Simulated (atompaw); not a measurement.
# Pseudopotential generation for strontium: PAW (atompaw), PBE

Aim: build the potential from the settings below, then test how well it stands in for the atom: scattering, ghost states and the plane-wave cutoff that it needs.

Method: atompaw 4.2.0.5, PBE, scalar-relativistic.

### Step 1. Settings

Typed settings, in words:

```json
{"element": "strontium (Sr, Z = 38)", "type": "PAW", "frozen core": "[Ar] 3d10", "valence charge": "10", "reference configuration": "4s2 4p6 4d0 5s1.5 5p0 (charge +0.5)", "partial waves": "4s (bound): rc 2.50 bohr; 5s (bound): rc 3.00 bohr; 4p (bound): rc 2.50 bohr; 5p (bound, empty): rc 3.00 bohr; 4d (bound, empty): rc 3.00 bohr; 4d channel at 0.3 Ry: rc 3.00 bohr", "local potential": "vpsmatchnc scheme with l = 3 at 0 Ry, radius 2.00 bohr", "core correction": "smooth core density matched at 2.95 bohr", "augmentation charge": "besselshape compensation charge, radius 2.20 bohr; PAW radius 3.00 bohr; waves and projectors: custom polynom2 7 10 vanderbiltortho"}
```

### Step 2. The generation run

Sr.input reads:

```
Sr 38
GGA-PBE scalarrelativistic loggrid 1500 logderivrange -5 5 251
5 5 4 0 0 0
5 0 1.5
5 1 0
4 2 0
0 0 0
c
c
c
v
v
c
c
v
v
c
v
2
3.00 2.20 2.00 2.95
n
n
y
0.3
n
custom polynom2 7 10 vanderbiltortho besselshape
3 0 vpsmatchnc
2.50
3.00
2.50
3.00
3.00
3.00
PWSCFOUT
UPFDX 0.0125d0 UPFXMIN -7.d0 UPFZMESH 38.d0
END
```

On the command line:

```bash
$ atompaw < Sr.input > Sr.log
```

Output in the file Sr (summary file):

```text
 Completed calculations for Sr (AE)

 Exchange-correlation type: GGA, Perdew-Burke-Ernzerhof

 Radial integration grid is logarithmic 
 r0 =   2.2442991E-04 h =   8.5283366E-03   n =      1500 rmax =   8.0000000E+01

 Scalar relativistic calculation

 AEatom converged in  35 iterations
   nz     =  38.00
   delta  =       7.994486622304E-16

 All Electron Orbital energies:         
  n  l      occupancy      energy
  1  0      2.0000000E+00 -1.1716024E+03
  2  0      2.0000000E+00 -1.5883553E+02
  3  0      2.0000000E+00 -2.4755406E+01
  4  0      2.0000000E+00 -3.2269885E+00
  5  0      1.5000000E+00 -4.3072955E-01
  2  1      6.0000000E+00 -1.4115645E+02
  3  1      6.0000000E+00 -1.9049974E+01
  4  1      6.0000000E+00 -1.8971600E+00
  5  1      0.0000000E+00 -2.4051092E-01
  3  2      1.0000000E+01 -9.6319445E+00
  4  2      0.0000000E+00 -2.8596888E-01

 Total energy
   Total                    :    -6358.81385774702085

 ---
 Completed calculations for Sr (SC)

 Exchange-correlation type: GGA, Perdew-Burke-Ernzerhof

 Radial integration grid is logarithmic 
 r0 =   2.2442991E-04 h =   8.5283366E-03   n =      1500 rmax =   8.0000000E+01

 Scalar relativistic calculation

 SCatom converged in   2 iterations
   nz     =  38.00
   delta  =       7.211816109267E-17

 Valence Electron Orbital energies:         
  n  l      occupancy      energy
   4  0      2.0000000E+00 -3.2269885E+00
   5  0      1.5000000E+00 -4.3072955E-01
   4  1      6.0000000E+00 -1.8971600E+00
   5  1      0.0000000E+00 -2.4051092E-01
   4  2      0.0000000E+00 -2.8596888E-01

 Total energy
   Total                    :    -6358.81385774031969
   Valence                  :     -259.95514592511688

 PAW parameters: 
       lmax =            2
         rc =    2.9997982665051386     
        irc =         1115
   rc_shape =    2.2066996720259850     
    rc_vloc =    2.0090788489114697     
    rc_core =    2.9743218533088038     
   Vloc: VPS match (norm-conservation) with l= 3;e=   0.0000E+00
   Projector type: improved polynomial pseudization + Vanderbilt ortho.
   Bessel compensation charge shape zeroed at   2.2067E+00

 Number of basis functions     6
 No.   n  nodes  l      Energy         Cp coeff         Occ
  1    4    3    0   -0.3226988E+01  0.2455961E+01  0.2000000E+01
  2    5    4    0   -0.4307295E+00  0.2920084E+01  0.1500000E+01
  3    4    2    1   -0.1897160E+01  0.7395494E+01  0.6000000E+01
  4    5    3    1   -0.2405109E+00 -0.1855349E+02  0.0000000E+00
  5    4    1    2   -0.2859689E+00 -0.2569223E+02  0.0000000E+00
  6  999    2    2    0.3000000E+00 -0.1038548E+00  0.0000000E+00

 Eigenvalues of overlap operator (in the basis of projectors):
    1        3.91952745E-02
    2        1.24307893E+00
    3        1.73721069E+00
    4        3.48457816E+03
    5        2.02714298E+04
    6        1.34104298E+06

 Orbital leakage outside PAW augmentation regions
   orb  is_core?  %out_of_sphere
   1 0    T           0.00
   2 0    T           0.00
   3 0    T           0.00
   4 0    F           0.49
   5 0    F          78.61
   2 1    T           0.00
   3 1    T           0.00
   4 1    F           2.32
   5 1    F          92.30
   3 2    T           0.00
   4 2    F          43.66

 Summary of PAW energies
   Total valence energy     :   -259.95636361813621
   Smooth energy            :      8.17445836517731
   One center               :   -268.13082198331352
   Smooth kinetic           :      4.42736689459675
   Vloc energy              :     -2.58960671699069
   Smooth exch-corr         :     -2.29860916173515
   One-center xc            :   -207.39967185090916
```

Wall time 18 s (1 thread, shared host).

All-electron and pseudo partial waves u(r) = r·R(r), from the program's wave files:

```
r (bohr)    5p AE   5p PS    4d AE   4d PS
   0.115  -0.0655  0.0002  -0.0795  0.0001
   0.231   0.0555  0.0007  -0.1981  0.0008
   0.346   0.1175  0.0017  -0.2205  0.0025
   0.462   0.0889  0.0031  -0.1636  0.0060
   0.577   0.0167  0.0049  -0.0688  0.0116
   0.692  -0.0623  0.0072   0.0371  0.0200
   0.808  -0.1294  0.0101   0.1408  0.0317
   0.923  -0.1764  0.0137   0.2337  0.0469
   1.038  -0.2031  0.0180   0.3142  0.0661
   1.154  -0.2113  0.0232   0.3821  0.0899
   1.269  -0.2037  0.0294   0.4366  0.1179
   1.385  -0.1837  0.0368   0.4798  0.1506
   1.500  -0.1546  0.0456   0.5123  0.1872
   1.615  -0.1191  0.0558   0.5359  0.2275
   1.731  -0.0791  0.0680   0.5522  0.2711
   1.846  -0.0370  0.0821   0.5622  0.3160
   1.962   0.0064  0.0984   0.5673  0.3615
   2.077   0.0493  0.1171   0.5683  0.4050
   2.192   0.0913  0.1382   0.5660  0.4445
   2.308   0.1322  0.1620   0.5613  0.4784
   2.423   0.1709  0.1879   0.5546  0.5039
   2.538   0.2075  0.2158   0.5463  0.5200
   2.654   0.2421  0.2452   0.5368  0.5263
   2.769   0.2741  0.2748   0.5264  0.5238
   2.885   0.3039  0.3039   0.5154  0.5151
   3.000   0.3310  0.3310   0.5039  0.5039
```

### Step 3. Scattering by logarithmic derivatives

Taken from the files of the generation run. The phase is arctan(r·u′/u) with u = r·R, unwrapped, with energies in Ry. A pole is an energy at which the radial function vanishes at the test radius. The pseudo phase is shifted by a multiple of π to meet the all-electron one at the reference energy. Levels narrower than the energy grid can be missing from the poles. The last column is the largest difference on the grid between −1 and +1 Ry.

```tsv
channel	radius (bohr)	reference (Ry)	poles AE	poles PS	window around the reference with phases within 0.05 rad (Ry)	largest difference near zero (rad)
s	3.00	-0.43	-3.17, 2.11	-3.18, -1.10, 2.13	-1.0 to 3.8	0.025
p	3.00	-0.24	-1.77, 3.13	-1.77, 1.55	below 0.3	0.347
d	3.00	-0.29	0.38	0.38, 4.31	below 2.2	0.000
```

Phases (rad) along the scan:

```
E (Ry)    p AE    p PS    d AE    d PS
 -5.00   1.406   1.402   1.417   1.417
 -4.52   1.395   1.391   1.408   1.408
 -4.04   1.381   1.376   1.398   1.398
 -3.56   1.362   1.357   1.385   1.385
 -3.08   1.333   1.327   1.369   1.369
 -2.60   1.275   1.268   1.347   1.348
 -2.12   0.920   0.907   1.317   1.317
 -1.64  -1.665  -1.667   1.269   1.269
 -1.16  -1.798  -1.802   1.175   1.175
 -0.68  -1.894  -1.895   0.874   0.874
 -0.20  -2.042  -2.042  -0.894  -0.894
  0.28  -2.409  -2.445  -1.526  -1.526
  0.76  -3.488  -3.835  -1.691  -1.691
  1.24  -4.253  -4.535  -1.822  -1.822
  1.72  -4.494  -4.791  -2.034  -2.038
  2.20  -4.603  -5.081  -2.711  -2.769
  2.68  -4.668  -6.121  -4.011  -4.090
  3.16  -4.715  -7.324  -4.414  -4.463
  3.64  -4.755  -7.595  -4.555  -4.601
  4.12  -4.794  -7.704  -4.630  -4.684
  4.60  -4.840  -7.769  -4.678  -4.757
```

### Step 4. Plane-wave convergence, by spherical Bessel functions

This step uses the generator's waves and projectors in a separate script. Basis: spherical Bessel functions vanishing at 20 bohr, q² up to the cutoff; potential fixed at the reference.

All-electron valence levels (Ry): 4s -3.2270, 5s -0.4307, 4p -1.8972, 5p -0.2405, 4d -0.2860. The lowest levels of each channel (Ry) by cutoff; the last column sums, over occupied levels, occupation times the distance from the level at 400 Ry. A positive value at high cutoff is not a bound level.

```
cutoff (Ry)     s #1     s #2     s #3     p #1     p #2     d #1    f #1  Σ f·Δε (mRy)
          8  -3.2141  -0.4305  -0.0940  -1.8391  -0.2398  -0.2744  0.0109         374.8
         15  -3.2239  -0.4307  -0.0942  -1.8929  -0.2404  -0.2845  0.0109          32.1
         25  -3.2264  -0.4307  -0.0957  -1.8956  -0.2405  -0.2856  0.0109          10.7
         30  -3.2264  -0.4307  -0.2614  -1.8962  -0.2405  -0.2857  0.0109           6.7
         40  -3.2268  -0.8139  -0.4307  -1.8966  -0.2405  -0.2859  0.0109           3.4
         55  -3.2269  -1.0544  -0.4307  -1.8969  -0.2405  -0.2859  0.0109           1.4
         60  -3.2269  -1.0774  -0.4307  -1.8970  -0.2405  -0.2859  0.0109           1.0
         80  -3.2270  -1.1037  -0.4307  -1.8971  -0.2405  -0.2860  0.0109           0.4
        400  -3.2270  -1.1083  -0.4307  -1.8972  -0.2405  -0.2860  0.0109           0.0
```

The sum stays within 10 mRy from 30 Ry and within 1 mRy from 60 Ry. The sum leaves out empty levels, which can need more. Ghost test: ghost state, bound below the all-electron valence or empty levels of the same l: s at -15.1 eV.

### Step 5. Summary of results

| quantity | value |
| --- | --- |
| cutoffs for 10 and 1 mRy, occupied levels | 30 Ry and 60 Ry |
| bound ghosts | s at -15.08 eV |
| largest phase difference near zero energy, channels read | 0.347 rad |
| lowest eigenvalue of the overlap (Bessel basis) | 0.545 (s) |
| share of valence orbitals outside the PAW sphere | 4s 0 %, 5s 79 %, 4p 2 %, 5p 92 %, 4d 44 % |
| UPF file | written |

In words: It has a bound ghost (s), a state that the atom doesn't have, and that rules the file out. The potential is soft on the atom at that tolerance: the looser tolerance needs 30 Ry. The slowest occupied level is 4p: taken alone it needs 30 Ry to come within 1 mRy, against 21 Ry for 4s. Near zero energy the largest phase difference among the channels read is 0.35 rad, in the p channel. In the p channel the atom's pole at 3.13 Ry sits lower, at 1.55 Ry, in the pseudo curve. All of this concerns the isolated atom, not yet a solid.
